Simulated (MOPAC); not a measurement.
# CH3ClMgS (SMILES C[S][Mg][Cl]): PM6-DH2, part 2 of 2

MOPAC 23.2.5. The steps go on from the part before.

## Step 3: The doublet cation: a single-point energy at PM6-DH2

The input, mol.mop:

```
PM6-DH2 1SCF DISP CHARGE=1 AUX(PRECISION=6) THREADS=1


C     -0.397985 1     1.012570 1    -0.119520 1
S      0.650924 1     0.265063 1     1.154591 1
Mg     0.807119 1    -1.657757 1     0.383543 1
Cl     0.957254 1    -3.691050 1    -0.460686 1
H     -1.381075 1     0.535136 1    -0.180675 1
H     -0.561302 1     2.065238 1     0.160124 1
H      0.076932 1     1.007306 1    -1.105622 1
```

Started as:

```bash
$ mopac mol.mop
```

mol.out:

```text
MOPAC v23.2.5
PM6-DH2 CALCULATION RESULTS

 *  PM6-DH2    - CORRECT DISPERSION AND HYDROGEN BOND TERMS USING PM6-DH2
 *
 *
 *
 *                 CHARGE ON SYSTEM = +1
 *
 *
 *
 *  1SCF       - DO 1 SCF AND THEN STOP
 *  THREADS=1  - MULTI-THREADING NOT USED
 *  AUX        - OUTPUT AUXILIARY INFORMATION
 *  DISP       - PRINT DISPERSION AND HYDROGEN BOND ENERGIES
PM6-DH2 1SCF DISP CHARGE=1 AUX(PRECISION=6) THREADS=1

   ATOM   CHEMICAL          X               Y               Z
  NUMBER   SYMBOL      (ANGSTROMS)     (ANGSTROMS)     (ANGSTROMS)

     1       C         -0.39798500  *   1.01257000  *  -0.11952000  *
     2       S          0.65092400  *   0.26506300  *   1.15459100  *
     3      Mg          0.80711900  *  -1.65775700  *   0.38354300  *
     4      Cl          0.95725400  *  -3.69105000  *  -0.46068600  *
     5       H         -1.38107500  *   0.53513600  *  -0.18067500  *
     6       H         -0.56130200  *   2.06523800  *   0.16012400  *
     7       H          0.07693200  *   1.00730600  *  -1.10562200  *

          CARTESIAN COORDINATES

    NO.       ATOM           X           Y           Z

     1         C         -0.3980      1.0126     -0.1195
     2         S          0.6509      0.2651      1.1546
     3        Mg          0.8071     -1.6578      0.3835
     4        Cl          0.9573     -3.6911     -0.4607
     5         H         -1.3811      0.5351     -0.1807
     6         H         -0.5613      2.0652      0.1601
     7         H          0.0769      1.0073     -1.1056

           Empirical Formula: C H3 S Mg Cl  =     7 atoms

      MOLECULAR POINT GROUP   :   Cs

          UHF CALCULATION, NO. OF ALPHA ELECTRONS =   11
                           NO. OF BETA  ELECTRONS =   10

          *********************************************
          *                                           *
          *                 WARNING                   *
          *                                           *
          *********************************************

          Dispersion parameters missing for Magnesium

          *********************************************
          *                                           *
          *              END OF WARNING               *
          *                                           *
          *********************************************

 -------------------------------------------------------------------------------
 PM6-DH2 1SCF DISP CHARGE=1 AUX(PRECISION=6) THREADS=1

     1SCF WAS SPECIFIED, SO BFGS WAS NOT USED
     SCF FIELD WAS ACHIEVED

                              PM6-DH2 CALCULATION

          FINAL HEAT OF FORMATION =        136.28627 KCAL/MOL =     570.22176 KJ/MOL

          TOTAL ENERGY            =     -14056.53238 KCAL/MOL = ELECTRONIC ENERGY + CORE-CORE REPULSION
          ENERGY OF ATOMS         =      14193.09337 KCAL/MOL
                              SUM =        136.56099 KCAL/MOL
          DISPERSION ENERGY       =         -0.27472 KCAL/MOL
                              SUM =        136.28627 KCAL/MOL = FINAL HEAT OF FORMATION

          TOTAL ENERGY            =       -609.54894 EV
          ELECTRONIC ENERGY       =      -1481.47278 EV
          CORE-CORE REPULSION     =        871.92384 EV
          COSMO AREA              =        130.92 SQUARE ANGSTROMS
          COSMO VOLUME            =        115.43 CUBIC ANGSTROMS

          IONIZATION POTENTIAL    =         14.472003 EV
          ALPHA SOMO LUMO (EV)    =        -14.531 -4.843
          BETA  SOMO LUMO (EV)    =        -14.472 -7.639
          NO. OF ALPHA ELECTRONS  =         11
          NO. OF BETA  ELECTRONS  =         10
          MOLECULAR WEIGHT        =        106.8527         POINT GROUP:  Cs

          MOLECULAR DIMENSIONS (Angstroms)

            Atom       Atom       Distance
            H     6   Cl     4     5.98550
            S     2    H     7     2.36607
            H     5    H     7     1.65537

          SCF CALCULATIONS        =          1

          WALL-CLOCK TIME         =      0.086 SECONDS
          COMPUTATION TIME        =      0.084 SECONDS

   ATOM   CHEMICAL          X               Y               Z
  NUMBER   SYMBOL      (ANGSTROMS)     (ANGSTROMS)     (ANGSTROMS)

     1       C         -0.39798500  *   1.01257000  *  -0.11952000  *
     2       S          0.65092400  *   0.26506300  *   1.15459100  *
     3      Mg          0.80711900  *  -1.65775700  *   0.38354300  *
     4      Cl          0.95725400  *  -3.69105000  *  -0.46068600  *
     5       H         -1.38107500  *   0.53513600  *  -0.18067500  *
     6       H         -0.56130200  *   2.06523800  *   0.16012400  *
     7       H          0.07693200  *   1.00730600  *  -1.10562200  *

                             CARTESIAN COORDINATES

   1    C       -0.397985000     1.012570000    -0.119520000
   2    S        0.650924000     0.265063000     1.154591000
   3   Mg        0.807119000    -1.657757000     0.383543000
   4   Cl        0.957254000    -3.691050000    -0.460686000
   5    H       -1.381075000     0.535136000    -0.180675000
   6    H       -0.561302000     2.065238000     0.160124000
   7    H        0.076932000     1.007306000    -1.105622000

           Empirical Formula: C H3 S Mg Cl  =     7 atoms

      MOLECULAR POINT GROUP   :   Cs

          ALPHA EIGENVALUES
 -37.02333 -29.74975 -28.66163 -20.10657 -19.80138 -17.91304 -17.22372 -15.10786
 -15.10088 -14.53593 -14.53096  -4.84283  -3.85803  -2.44470  -2.37639  -2.32760
   0.21533   0.21829   1.17032   9.06243   9.09198   9.73363  10.08565  11.61251
  87.65591  87.89230  87.89359  88.70821  88.70821

           BETA EIGENVALUES
 -32.28188 -29.31031 -26.24355 -19.67195 -19.52771 -18.05358 -16.20229 -16.11656
 -14.47234 -14.47200  -7.63887  -6.55472  -3.96500  -3.09016  -2.37921  -2.36415
  -2.22933   0.25963   0.27832   1.20384   7.82606   7.87169   9.00665   9.37984
  87.79597  88.00063  88.00231  88.72439  88.72439

              NET ATOMIC CHARGES AND DIPOLE CONTRIBUTIONS

  ATOM NO.   TYPE          CHARGE      No. of ELECS.   s-Pop       p-Pop       d-Pop
    1          C          -0.557395        4.5574     1.11435     3.44305
    2          S           0.300166        5.6998     1.84434     3.02420     0.83129
    3         Mg           0.976448        1.0236     0.76225     0.26130
    4         Cl          -0.362782        7.3628     1.99671     5.36510     0.00098
    5          H           0.210413        0.7896     0.78959
    6          H           0.222875        0.7771     0.77712
    7          H           0.210275        0.7897     0.78973
 DIPOLE           X         Y         Z       TOTAL
 POINT-CHG.    -0.844     6.698     2.225     7.109
 HYBRID        -0.440     1.591     0.145     1.657
 SUM           -1.283     8.290     2.370     8.717

          ATOMIC ORBITAL ELECTRON POPULATIONS

     Atom    s        px        py        pz      x^2-y^2     xz        z^2       yz        xy
    1  C   1.11435   1.13934   1.20788   1.09583
    2  S   1.84434   1.02669   1.00262   0.99488   0.41383   0.01586   0.07433   0.32327   0.00400
    3 Mg   0.76225   0.02227   0.18767   0.05136
    4 Cl   1.99671   1.97947   1.48748   1.89815   0.00043   0.00001   0.00010   0.00034   0.00009
    5  H   0.78959
    6  H   0.77712
    7  H   0.78973

                    (SZ)    =    0.500000
                    (S**2)  =    1.588720

          ATOMIC ORBITAL SPIN POPULATIONS

    Atom   Total    s     px     py     pz   x^2-y^2  xz     z^2    yz     xy
         Atomic
    1  C -0.0368 -0.007 -0.012 -0.016 -0.001
    2  S  0.8555  0.080  0.655  0.497  0.446 -0.412 -0.013 -0.073 -0.322 -0.003
    3 Mg  0.0272  0.011  0.002  0.014  0.001
    4 Cl  0.0901 -0.000  0.001  0.077  0.012 -0.000 -0.000 -0.000 -0.000 -0.000
    5  H  0.0229  0.023
    6  H  0.0180  0.018
    7  H  0.0230  0.023

 *                    *
 * JOB ENDED NORMALLY *
 *                    *

 TOTAL JOB TIME:             0.10 SECONDS

 == MOPAC DONE ==
```

Run time: 0.1 s. Hardware: 1 thread of Arm Neoverse V2, shared host.

## Step 4: Summary of results

This closing draws on all 2 parts.

At PM6-DH2:

```
                                          quantity           value
                 run 2, PM6-DH2: heat of formation  -62.0 kcal/mol
        run 2, PM6-DH2: lowest harmonic wavenumber         62 cm⁻¹
       run 2, PM6-DH2: highest harmonic wavenumber       2768 cm⁻¹
                 run 2, PM6-DH2: zero-point energy     95.0 kJ/mol
                      doublet cation: total energy    -22.40051 Eh
        doublet cation: HOMO energy (over α and β)       -14.47 eV
        doublet cation: LUMO energy (over α and β)        -7.64 eV
                 doublet cation: dispersion energy    -1.15 kJ/mol
                 doublet cation: heat of formation  136.3 kcal/mol
                              doublet cation: ⟨S²⟩           1.589
vertical ionisation energy (to the doublet cation)        8.597 eV
```

In words: Removing an electron at fixed nuclei costs 8.60 eV (829 kJ/mol). All 15 modes (run 2, PM6-DH2) are real, so the shape is a minimum at this level. ⟨S²⟩ (doublet cation) is 1.59 where a pure doublet has 0.75: the reference is spin-contaminated.
